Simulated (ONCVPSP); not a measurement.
# Pseudopotential generation for gadolinium: ONCV, LDA (Perdew-Wang 92)

Do these settings give a usable potential? It is generated, then checked for transferability, scattering, ghosts and hardness.

Program: ONCVPSP 4.0.1.1 (patched build). Reference atom: LDA (Perdew-Wang 92), scalar-relativistic, spherical and spin-unpolarised. All values are calculated.

## Step 1: Settings

The settings as typed:

```json
{
 "element": "gadolinium (Gd, Z = 64)",
 "type": "optimised norm-conserving Vanderbilt (ONCV)",
 "frozen core": "[Kr] 4d10",
 "valence charge": "18",
 "reference configuration": "4f6.5 5s2 5p6 5d1.5 6s2",
 "partial waves": "5s+6s: rc 1.80 bohr, ncon 4, nbas 7, qcut 5.4 1/bohr, 2 projectors; 5p: rc 1.70 bohr, ncon 5, nbas 10, qcut 4.8 1/bohr, 3 projectors, debl 3.6 Ha; 5d: rc 3.35 bohr, ncon 4, nbas 9, qcut 5.4 1/bohr, 2 projectors, debl 1.7 Ha; 4f: rc 1.40 bohr, ncon 4, nbas 8, qcut 12.4 1/bohr, local",
 "local potential": "the f channel",
 "core correction": "Teter function, fcfact 2.75, rcfact 1.2"
}
```

An earlier all-electron run gives the scale for the radii.

All-electron outer shells of the reference configuration (LDA (PZ), scalar-relativistic, ld1.x):

```tsv
shell	level (eV)	outermost node (bohr)	outermost maximum (bohr)
4d	-151.34	0.27	0.56
5s	-51.68	0.65	1.18
5p	-28.78	0.70	1.34
4f	-12.11	–	0.56
6s	-4.44	1.59	3.29
5d	-3.22	0.79	1.90
6p	-1.43	1.89	4.44
```

## Step 2: Generating the potential

The input, Gd.dat:

```
# ATOM AND REFERENCE CONFIGURATION
# atsym  z   nc   nv     iexc    psfile
  Gd 64.00    9    5  -001012      upf
#
#   n    l    f
    1    0    2.00
    2    0    2.00
    2    1    6.00
    3    0    2.00
    3    1    6.00
    3    2   10.00
    4    0    2.00
    4    1    6.00
    4    2   10.00
    4    3    6.50
    5    0    2.00
    5    1    6.00
    5    2    1.50
    6    0    2.00
#
# PSEUDOPOTENTIAL AND OPTIMIZATION
# lmax
    3
#
#   l,   rc,      ep,       ncon, nbas, qcut
    0    1.80    0.00    4    7    5.40
    1    1.70    0.00    5   10    4.80
    2    3.35    0.00    4    9    5.40
    3    1.40    0.00    4    8   12.40
#
# LOCAL POTENTIAL
# lloc, lpopt,  rc(5),   dvloc0
    3    5    1.40    0.00
#
# VANDERBILT-KLEINMAN-BYLANDER PROJECTORs
# l, nproj, debl
    0    2    1.40
    1    3    3.60
    2    2    1.70
    3    0    0.50
#
# MODEL CORE CHARGE
# icmod, fcfact, rcfact
    3    2.75    1.20
#
# LOG DERIVATIVE ANALYSIS
# epsh1, epsh2, depsh
   -3.00    5.00    0.02
#
# OUTPUT GRID
# rlmax, drl
    6.00    0.01
#
# TEST CONFIGURATIONS
# ncnf
    4
# nvcnf
#   n    l    f
    5
    4    3    7.00
    5    0    2.00
    5    1    6.00
    5    2    1.00
    6    0    2.00
#
    5
    4    3    7.00
    5    0    2.00
    5    1    6.00
    5    2    1.00
    6    0    1.00
#
    5
    4    3    7.00
    5    0    2.00
    5    1    6.00
    5    2    1.00
    6    0    0.00
#
    5
    4    3    7.00
    5    0    1.00
    5    1    6.00
    5    2    1.00
    6    0    2.00
#
```

Started as:

```bash
$ oncvpsp.x < Gd.dat > Gd.out
```

The output, Gd.out (without the consistency checks and plot data):

```text
ONCVPSP  (Optimized Norm-Conservinng Vanderbilt PSeudopotential)
scalar-relativistic version 4.0.1.1, modified

#   n    l    f        energy (Ha)
    1    0    2.00    -1.8397121E+03
    2    0    2.00    -3.0392179E+02
    2    1    6.00    -2.7058607E+02
    3    0    2.00    -6.7486262E+01
    3    1    6.00    -5.7159745E+01
    3    2   10.00    -4.3497109E+01
    4    0    2.00    -1.3689606E+01
    4    1    6.00    -1.0280012E+01
    4    2   10.00    -5.5618305E+00
    4    3    6.50    -4.4507500E-01
    5    0    2.00    -1.8993056E+00
    5    1    6.00    -1.0577441E+00
    5    2    1.50    -1.1817892E-01
    6    0    2.00    -1.6286120E-01

Reference configufation results
  iterations    33
  all-electron total energy (Ha)   -1.12634267D+04

Begin loop to  construct optimized pseudo wave functions
and semi-local pseudopoentials for all angular momenta

Calculating optimized projector #   1

 for l=   0

    Fraction of norm inside rc  0.868839
    Optimizing pswf for qcut=   5.39 a_B^-1,  ecut=  14.54 Ha
    Residual kinetic energy error=  4.47D-04 Ha

    Energy error per electron        Cutoff
         Ha          eV             Ha
         0.01000     0.27211       10.43
         0.00100     0.02721       13.60
         0.00010     0.00272       32.27
         0.00001     0.00027       41.28

Calculating optimized projector #   2

 for l=   0

    Fraction of norm inside rc  0.043902
    Optimizing pswf for qcut=   5.39 a_B^-1,  ecut=  14.54 Ha
    Residual kinetic energy error=  1.67D-04 Ha

    Energy error per electron        Cutoff
         Ha          eV             Ha
         0.01000     0.27211        8.02
         0.00100     0.02721       12.09
         0.00010     0.00272       15.73
         0.00001     0.00027       37.27

   Wellstate for l =  1  n =  7
     eigenvalue =   2.5423
     asymptotic potential =   3.0423
     half-point radius =  3.1913

   Wellstate for l =  1  n =  8
     eigenvalue =   6.1423
     asymptotic potential =   6.6423
     half-point radius =  2.9561

Calculating optimized projector #   1

 for l=   1

    Fraction of norm inside rc  0.663808
    Optimizing pswf for qcut=   4.79 a_B^-1,  ecut=  11.48 Ha
    Residual kinetic energy error=  5.96D-03 Ha

    Energy error per electron        Cutoff
         Ha          eV             Ha
         0.01000     0.27211        8.99
         0.00100     0.02721       62.78
         0.00010     0.00272      112.19
         0.00001     0.00027      124.01

Calculating optimized projector #   2

 for l=   1

    Fraction of norm inside rc  0.088808
    Optimizing pswf for qcut=   4.79 a_B^-1,  ecut=  11.48 Ha
    Residual kinetic energy error=  1.01D-02 Ha

    Energy error per electron        Cutoff
         Ha          eV             Ha
         0.01000     0.27211       11.36
         0.00100     0.02721       28.27
         0.00010     0.00272       77.65
         0.00001     0.00027      123.84

Calculating optimized projector #   3

 for l=   1

    Fraction of norm inside rc  0.097959
    Optimizing pswf for qcut=   4.79 a_B^-1,  ecut=  11.48 Ha
    Residual kinetic energy error=  6.62D-02 Ha

    Energy error per electron        Cutoff
         Ha          eV             Ha
         0.01000     0.27211       16.97
         0.00100     0.02721       46.09
         0.00010     0.00272      120.60
         0.00001     0.00027      175.08

   Wellstate for l =  2  n =  8
     eigenvalue =   1.5818
     asymptotic potential =   2.0818
     half-point radius =  6.4515

Calculating optimized projector #   1

 for l=   2

    Fraction of norm inside rc  0.764566
    Optimizing pswf for qcut=   5.40 a_B^-1,  ecut=  14.58 Ha
    Residual kinetic energy error=  1.87D-09 Ha

    Energy error per electron        Cutoff
         Ha          eV             Ha
         0.01000     0.27211        5.74
         0.00100     0.02721        7.81
         0.00010     0.00272        9.50
         0.00001     0.00027       10.89

Calculating optimized projector #   2

 for l=   2

    Fraction of norm inside rc  0.225848
    Optimizing pswf for qcut=   5.40 a_B^-1,  ecut=  14.58 Ha
    Residual kinetic energy error=  5.79D-08 Ha

    Energy error per electron        Cutoff
         Ha          eV             Ha
         0.01000     0.27211        6.91
         0.00100     0.02721        8.97
         0.00010     0.00272       10.72
         0.00001     0.00027       12.22

Calculating optimized projector #   1

 for l=   3

    Fraction of norm inside rc  0.896549
    Optimizing pswf for qcut=  12.41 a_B^-1,  ecut=  76.99 Ha
    Residual kinetic energy error=  1.13D-05 Ha

    Energy error per electron        Cutoff
         Ha          eV             Ha
         0.01000     0.27211       58.13
         0.00100     0.02721       65.82
         0.00010     0.00272       71.54
         0.00001     0.00027       77.96

Construct Vanderbilt / Kleinmman-Bylander projectors

B matrix Hermiticity error, ll=   0
   1   2    1.5863E-04

  Orthonormal projector coefficients  2.1001E+01 -5.0871E+00

B matrix Hermiticity error, ll=   1
   1   2   -4.5160E-04
   1   3    7.2922E-04
   2   3    2.9148E-04

  Orthonormal projector coefficients  2.5447E+01  7.8615E+00 -6.5594E+00

B matrix Hermiticity error, ll=   2
   1   2    6.9779E-05

  Orthonormal projector coefficients  1.4236E+01 -1.2833E+00

Model core correction analysis
  based on d2Exc/dn_idn_j

d2excae - all-electron derivatives

   -2.047381D-02   -1.212686D-02   -9.223059D-03   -3.338407D-03
   -1.135122D-03
   -1.212668D-02   -2.381519D-02   -2.123789D-02   -9.101238D-03
   -1.905342D-03
   -9.222920D-03   -2.123789D-02   -2.132340D-02   -1.217660D-02
   -3.220799D-03
   -3.338339D-03   -9.101232D-03   -1.217648D-02   -1.630084D-02
   -1.350998D-02
   -1.135077D-03   -1.905306D-03   -3.220549D-03   -1.350680D-02
   -2.188852D-02

d2excps - pseudofunction derivatives with no core correction

   -4.922899D-02   -2.259511D-02   -1.512975D-02   -4.059082D-03
   -2.090479D-03
   -2.259559D-02   -2.601176D-02   -2.289606D-02   -9.633408D-03
   -2.094350D-03
   -1.513000D-02   -2.289608D-02   -2.271151D-02   -1.270548D-02
   -3.339671D-03
   -4.059071D-03   -9.633422D-03   -1.270537D-02   -1.672917D-02
   -1.358680D-02
   -2.090516D-03   -2.094325D-03   -3.339425D-03   -1.358364D-02
   -2.190208D-02

rms 2nd derivative error    6.730116E-03

rmatch, rhocmatch    0.8671   17.0792

Teter function model core charge with specified parameters

d2excps - pseudofunction derivatives with core correction

   -3.879788D-02   -1.938965D-02   -1.345450D-02   -3.839888D-03
   -1.780588D-03
   -1.938973D-02   -2.446381D-02   -2.203131D-02   -9.484165D-03
   -1.960327D-03
   -1.345451D-02   -2.203130D-02   -2.218062D-02   -1.260519D-02
   -3.269099D-03
   -3.839846D-03   -9.484165D-03   -1.260508D-02   -1.670741D-02
   -1.357573D-02
   -1.780574D-03   -1.960292D-03   -3.268851D-03   -1.357257D-02
   -2.188983D-02

rms 2nd derivative error    4.389438E-03

Pseudoatom total energy -107.946725

Diagnostic tests using Vanderbilt-Kleinman-Bylander pseudopotentials
  1 or more projectors used as specified by nproj input data

   l    rcore       rmatch      e in        delta e   norm test  slope test

   0   1.8097568   1.8647049  -1.8993056  -0.0000072   1.0001583   1.0001592
   0   1.8097568   1.8647049  -0.1628612   0.0000024   1.0000328   1.0000374

   1   1.7046704   1.7564278  -1.0577441  -0.0000266   1.0001061   1.0000982
   1   1.7046704   1.7564278   2.5422559  -0.0000100   1.0004498   1.0004498
   1   1.7046704   1.7564278   6.1422559   0.0002150   1.0004312   1.0004312

   2   3.3512917   3.4530442  -0.1181789  -0.0000003   1.0000233   1.0000247
   2   3.3512917   3.4530442   1.5818211   0.0000025   1.0000595   1.0000595

   3   1.4076835   1.4504238  -0.4450750  -0.0000008   0.9999989   1.0000053

 Testing for bound ghosts
   n   l    E NL Schr. Eq   E Basis Diag.   E Cutoff

       0                      -14.438831     57.86  WARNING - GHOST(-)
   1   0       -1.899313       -1.897479     57.86
   2   0       -0.162859       -0.087358     57.86

   2   1       -1.057771       -1.057562    212.35

   3   2       -0.118179       -0.117005     39.49

 Testing for highly-localized positive-energy ghosts
       l    <radius>/rc     E Basis Diag.   E Cutoff

       0        0.999630        7.655842     57.86  WARNING - GHOST(+)

       1        0.276513        4.883534    212.35  WARNING - GHOST(+)

       2        0.761476        4.530159     39.49  WARNING - GHOST(+)

Test configuration 0

   n   l     f        eae           eps        diff
   1   0  2.0000-1839.71211774
   2   0  2.0000 -303.92178910
   2   1  6.0000 -270.58606547
   3   0  2.0000  -67.48626179
   3   1  6.0000  -57.15974542
   3   2 10.0000  -43.49710915
   4   0  2.0000  -13.68960606
   4   1  6.0000  -10.28001222
   4   2 10.0000   -5.56183048
   4   3  6.5000   -0.44507500   -0.44507581   -8.12D-07
   5   0  2.0000   -1.89930556   -1.89931279   -7.24D-06
   5   1  6.0000   -1.05774414   -1.05777076   -2.66D-05
   5   2  1.5000   -0.11817892   -0.11817927   -3.43D-07
   6   0  2.0000   -0.16286120   -0.16285878    2.41D-06

    Total energies and differences
      AE_ref= -1.12634267D+04  AE_tst= -1.12634267D+04  dif=  0.00D+00
      PS_ref= -1.07946725D+02  PS_tst= -1.07946725D+02  dif=  3.84D-13
      PSP excitation error= -3.84D-13

Test configuration 1

   n   l     f        eae           eps        diff
   1   0  2.0000-1839.58252182
   2   0  2.0000 -303.78076381
   2   1  6.0000 -270.44687651
   3   0  2.0000  -67.32651584
   3   1  6.0000  -57.00042474
   3   2 10.0000  -43.33965182
   4   0  2.0000  -13.54158112
   4   1  6.0000  -10.13558318
   4   2 10.0000   -5.42331933
   4   3  7.0000   -0.32718721   -0.32720361   -1.64D-05
   5   0  2.0000   -1.83279026   -1.82706912    5.72D-03
   5   1  6.0000   -1.00566899   -1.00357915    2.09D-03
   5   2  1.0000   -0.09886336   -0.09987396   -1.01D-03
   6   0  2.0000   -0.15689338   -0.15651498    3.78D-04

    Total energies and differences
      AE_ref= -1.12634267D+04  AE_tst= -1.12635660D+04  dif= -1.39D-01
      PS_ref= -1.07946725D+02  PS_tst= -1.08085053D+02  dif= -1.38D-01
      PSP excitation error= -1.01D-03

Test configuration 2

   n   l     f        eae           eps        diff
   1   0  2.0000-1839.82009663
   2   0  2.0000 -304.01721131
   2   1  6.0000 -270.68339737
   3   0  2.0000  -67.56258686
   3   1  6.0000  -57.23650401
   3   2 10.0000  -43.57572353
   4   0  2.0000  -13.77776827
   4   1  6.0000  -10.37180183
   4   2 10.0000   -5.65954852
   4   3  7.0000   -0.56322899   -0.56402117   -7.92D-04
   5   0  2.0000   -2.06898949   -2.06337795    5.61D-03
   5   1  6.0000   -1.24118815   -1.23906685    2.12D-03
   5   2  1.0000   -0.31765592   -0.31868356   -1.03D-03
   6   0  1.0000   -0.35074742   -0.35019494    5.52D-04

    Total energies and differences
      AE_ref= -1.12634267D+04  AE_tst= -1.12633143D+04  dif=  1.12D-01
      PS_ref= -1.07946725D+02  PS_tst= -1.07833720D+02  dif=  1.13D-01
      PSP excitation error= -6.16D-04

Test configuration 3

   n   l     f        eae           eps        diff
   1   0  2.0000-1840.09721170
   2   0  2.0000 -304.29259313
   2   1  6.0000 -270.95890160
   3   0  2.0000  -67.83707025
   3   1  6.0000  -57.51100440
   3   2 10.0000  -43.85025930
   4   0  2.0000  -14.05243533
   4   1  6.0000  -10.64653880
   4   2 10.0000   -5.93433578
   4   3  7.0000   -0.83755099   -0.83952777   -1.98D-03
   5   0  2.0000   -2.34336610   -2.33788964    5.48D-03
   5   1  6.0000   -1.51360739   -1.51143726    2.17D-03
   5   2  1.0000   -0.56611276   -0.56708569   -9.73D-04

    Total energies and differences
      AE_ref= -1.12634267D+04  AE_tst= -1.12628597D+04  dif=  5.67D-01
      PS_ref= -1.07946725D+02  PS_tst= -1.07379650D+02  dif=  5.67D-01
      PSP excitation error= -7.33D-05

Test configuration 4

   n   l     f        eae           eps        diff
   1   0  2.0000-1840.07129001
   2   0  2.0000 -304.25585911
   2   1  6.0000 -270.92313696
   3   0  2.0000  -67.79066825
   3   1  6.0000  -57.46478247
   3   2 10.0000  -43.80480878
   4   0  2.0000  -14.00798828
   4   1  6.0000  -10.60264967
   4   2 10.0000   -5.89037182
   4   3  7.0000   -0.78280213   -0.79377637   -1.10D-02
   5   0  1.0000   -2.26212536   -2.25898705    3.14D-03
   5   1  6.0000   -1.41197312   -1.41080537    1.17D-03
   5   2  1.0000   -0.42123792   -0.42121531    2.26D-05
   6   0  2.0000   -0.40129317   -0.40102339    2.70D-04

    Total energies and differences
      AE_ref= -1.12634267D+04  AE_tst= -1.12615261D+04  dif=  1.90D+00
      PS_ref= -1.07946725D+02  PS_tst= -1.06048418D+02  dif=  1.90D+00
      PSP excitation error=  2.33D-03
```

Wall time 8.4 s (1 thread of Neoverse-N1, shared host).

Partial waves on a coarse radial grid (AE all-electron, PS pseudo):

```
r (bohr)    5p AE   5p PS
   0.168   0.3202  0.0265
   0.335  -0.2476  0.1134
   0.503  -0.4607  0.2440
   0.670  -0.0848  0.4044
   0.838   0.3816  0.5798
   1.005   0.7139  0.7278
   1.172   0.8866  0.8517
   1.340   0.9350  0.9225
   1.508   0.9023  0.9016
   1.675   0.8254  0.8253
   1.842   0.7287  0.7287
   2.010   0.6272  0.6271
   2.178   0.5302  0.5301
   2.345   0.4428  0.4428
   2.512   0.3662  0.3662
   2.680   0.3002  0.3002
   2.848   0.2446  0.2446
   3.015   0.1986  0.1986
   3.182   0.1606  0.1606
   3.350   0.1293  0.1293
   3.518   0.1039  0.1039
   3.685   0.0833  0.0833
   3.852   0.0667  0.0667
   4.020   0.0532  0.0532
   4.188   0.0424  0.0424
   4.355   0.0338  0.0338
```

Densities times 4π (e/bohr³); a dash where the program caps the true core:

```
r (bohr)  pseudo valence  true core  model core
   0.168          0.9128          –       43.24
   0.503           19.64          –       22.04
   0.838           18.54      21.25       5.167
   1.172           7.035      1.599      0.3986
   1.508           3.595     0.1148   0.0008752
   1.842           1.522   0.008765   0.0006165
   2.178          0.6506  0.0006923   2.652e-05
   2.512          0.3181  5.767e-05    4.64e-06
   2.848          0.1823  4.842e-06   4.441e-06
   3.182          0.1179      4e-07           0
   3.518         0.08055          0           0
   3.852         0.05618          0           0
   4.188         0.03911          0           0
```

## Step 3: Transferability, from the output's test configurations

The tests as a table, with energies relative to 4f6.5 5s2 5p6 5d1.5 6s2.

| valence configuration | charge | ΔE all-electron (eV) | error AE − PS (meV) |
| --- | --- | --- | --- |
| 4f7 5s2 5p6 5d1 6s2 | 0 | -3.792 | -27 |
| 4f7 5s2 5p6 5d1 6s1 | +1 | 3.058 | -17 |
| 4f7 5s2 5p6 5d1 6s0 | +2 | 15.429 | -2.0 |
| 4f7 5s1 5p6 5d1 6s2 | +1 | 51.719 | +63 |

## Step 4: Logarithmic derivatives

Taken from the files of the generation run. The phase is arctan(r·R′/R) of the radial function R, unwrapped, with energies in Ha. A pole is an energy at which the radial function vanishes at the test radius. The pseudo phase is shifted by a multiple of π to meet the all-electron one at the reference energy. Levels narrower than the energy grid can be missing from the poles. The last column is the largest difference on the grid between −0.5 and +0.5 Ha.

| channel | radius (bohr) | reference (Ha) | poles AE | poles PS | window around the reference with phases within 0.05 rad (Ha) | largest difference near zero (rad) |
| --- | --- | --- | --- | --- | --- | --- |
| s | 1.83 | -0.16 | -1.14 | -1.14 | the whole range | 0.000 |
| p | 1.73 | -1.06 | 0.57 | 0.57, 4.88 | below 4.9 | 0.000 |
| d | 3.39 | -0.12 | 0.06, 1.95 | 0.06, 1.95, 4.29 | below 3.1 | 0.000 |
| f | 1.42 | -0.45 | 0.00 | 0.08 | -0.7 to 0.2 | 0.056 |

Phases (rad) along the scan:

```
E (Ha)    f AE    f PS    s AE    s PS
 -2.98   1.178   1.221   0.745   0.745
 -2.54   1.126   1.179  -0.157  -0.157
 -2.10   1.044   1.113  -1.103  -1.103
 -1.66   0.894   0.992  -1.416  -1.416
 -1.22   0.522   0.676  -1.554  -1.554
 -0.78  -0.540  -0.457  -1.639  -1.639
 -0.34  -1.336  -1.333  -1.709  -1.709
  0.10  -1.615  -1.579  -1.778  -1.778
  0.54  -1.769  -1.692  -1.860  -1.860
  0.98  -1.895  -1.766  -1.978  -1.978
  1.42  -2.033  -1.826  -2.180  -2.182
  1.86  -2.220  -1.884  -2.601  -2.610
  2.30  -2.514  -1.946  -3.370  -3.392
  2.74  -2.981  -2.019  -3.978  -3.996
  3.18  -3.529  -2.110  -4.261  -4.275
  3.62  -3.934  -2.232  -4.404  -4.417
  4.06  -4.175  -2.405  -4.490  -4.503
  4.50  -4.322  -2.653  -4.547  -4.561
  4.94  -4.419  -2.993  -4.588  -4.605
```

## Step 5: Convergence and ghost test

Read off the output, the cutoffs (Ha) at which the residual kinetic energy of the hardest occupied pseudo-wave falls to 1 and 0.1 mHa per electron: 66 Ha and 112 Ha.

The program's own ghost test: GHOST(-) flagged for s at -392.9 eV; GHOST(+) flagged for s at 208.3 eV, p at 132.9 eV, d at 123.3 eV.

Cutoff (Ha) at which the first wave of each channel reaches a given error (Ha per electron):

```
  error     s      p     d     f
1.0e-02  10.4    9.0   5.7  58.1
3.2e-03  11.9   19.2   6.8  62.0
1.0e-03  13.6   62.8   7.8  65.8
3.2e-04  16.6  101.8   8.7  68.7
1.0e-04  32.3  112.2   9.5  71.5
3.2e-05  37.3  118.8  10.3  74.7
1.0e-05  41.3  124.0  10.9  78.0
```

## Step 6: Outcome

```
                                                quantity                                  value
  cutoffs for 1 and 0.1 mHa per electron, occupied waves                       66 Ha and 112 Ha
                                            bound ghosts                        s at -392.90 eV
                                          GHOST(+) flags  s at 208 eV, p at 133 eV, d at 123 eV
                            largest test error (AE − PS)       +63 meV, for 4f7 5s1 5p6 5d1 6s2
largest phase difference near zero energy, channels read                              0.056 rad
 rms error of d²Exc/dn², without and with the model core                      6.73 and 4.39 mHa
```

What this shows: A bound ghost (s) makes it unfit for use: electrons can fall into a state that the atom doesn't have. Close by lies the frozen 4s level (-372.5 eV). By total energies transferability is fair: the largest error is 63 meV on 51.7 eV, for 4f7 5s1 5p6 5d1 6s2. That test lies far up in energy; among those under 40 eV, nearer to bonding, the largest error is 27 meV. The potential is very hard: the looser tolerance needs 66 Ha. Near zero energy the largest phase difference among the channels read is 0.06 rad, in the f channel. The program also flags highly localised states, GHOST(+) (s, p, d). These are tests on the free atom; a crystal test is still owed.
